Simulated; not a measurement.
**CsO3: a trial structure relaxed**

Aim: relax CsO3 from this start, Ni3Sn (D0_19) type (P6_3/mmc, No. 194), and see where it ends.

Program: an electronic-structure code. Level of theory: DFT PBE, scalar-relativistic, plane waves, PAW. These are calculated values, not measurements.

5 further runs of the same task are left out: 5 set aside as unsound or not needed.

### Step 1. The starting structure

Symmetry: P6_3/mmc, No. 194, hexagonal system. Conventional cell: a = 6.350 Å, b = 6.350 Å, c = 5.097 Å, α = 90.00°, β = 90.00°, γ = 120.00°. Around Cs (site symmetry -6m2) lie 12 O at 3.14 to 3.18 Å. O (site symmetry mm2) has 4 Cs at 3.14 to 3.18 Å and 8 O at 3.14 to 3.18 Å as nearest neighbours.

Coordinates:

```xyz
8
Lattice="6.3505 0.0000 0.0000 -3.1752 5.4997 0.0000 0.0000 0.0000 5.0972" Properties=species:S:1:pos:R:3 pbc="T T T"
Cs    0.0000    3.6664    1.2743
Cs    3.1752    1.8332    3.8229
O     3.1752    3.6628    1.2743
O    -1.5844    4.5812    3.8229
O     1.5908    0.9184    1.2743
O     0.0000    1.8369    3.8229
O     4.7597    0.9184    1.2743
O     1.5844    4.5812    3.8229
```

This is candidate A: Ni3Sn (D0_19) type (P6_3/mmc, No. 194).

### Step 2. Probe: one point at the start (candidate A)

input.yaml

```yaml
crystal:
  lattice:
    - [6.3504697463, 0.0, 0.0]
    - [-3.1752348732, 5.4996681263, 0.0]
    - [0.0, 0.0, 5.0972318001]
  atoms:
    - { symbol: Cs, position: [0.3333333333, 0.6666666667, 0.25] }
    - { symbol: Cs, position: [0.6666666667, 0.3333333333, 0.75] }
    - { symbol: O, position: [0.833, 0.666, 0.25] }
    - { symbol: O, position: [0.167, 0.833, 0.75] }
    - { symbol: O, position: [0.334, 0.167, 0.25] }
    - { symbol: O, position: [0.167, 0.334, 0.75] }
    - { symbol: O, position: [0.833, 0.167, 0.25] }
    - { symbol: O, position: [0.666, 0.833, 0.75] }
basis:
  ecutwfc: 420
kpoints:
  mp_grid: { grid: [3, 3, 4] }
hamiltonian:
  xc: pbe
scf:
  occupations: { method: gaussian, width: 0.1 }
  lower_state_search: "off"
output:
  forces: true
  stress: true
  eigenvalues: true
```

Launch:

```
dft run input.yaml --threads 1 --pin off --max-ram 2560MiB --backend cpu --events-out ev --progress --plain --runs-dir out
```

Log, cut to the lines that bear on the results:

```text
[...]
SCF converged after 8 iterations
Free energy (F): -14718.968303 eV
[...]
E sigma→0 (E₀):  -14718.890989 eV
Entropy (-TS):   -0.154627 eV (-19.328 meV/atom)
Fermi energy:    0.344974 eV
[...]
--- Forces (eV/Å), atoms counted from 1 ---
  atom   1  Cs     0.00000000     0.00000000     0.00000000
  atom   2  Cs    -0.00000000    -0.00000000     0.00000000
  atom   3  O     -0.00000000     0.06134497     0.00000000
  atom   4  O     -0.05312630     0.03067249     0.00000000
  atom   5  O     -0.05312630    -0.03067249     0.00000000
  atom   6  O      0.00000000    -0.06134497     0.00000000
  atom   7  O      0.05312630    -0.03067249     0.00000000
  atom   8  O      0.05312630     0.03067249     0.00000000
[...]
--- Stress (GPa, compression-positive) ---
       -3.861953      -0.000000       0.000000
       -0.000000      -3.861953       0.000000
        0.000000       0.000000      -3.835946
  P = ⅓ Tr σ = -3.8533 GPa (-38.533 kbar)
--- Band table (eV; the first three rows and the last of 9) ---
[...]
```

Wall time 2.2 s (1 thread of Intel Xeon 6975P-C (Granite Rapids), shared host); peak memory 0.46 GiB.

Read-out: pressure -3.9 GPa, largest force 0.06 eV/Å, gap on this mesh none (metal). The gap decides the next run's mesh: 6×6×8 points.

(Continued in part 2 of 4.)
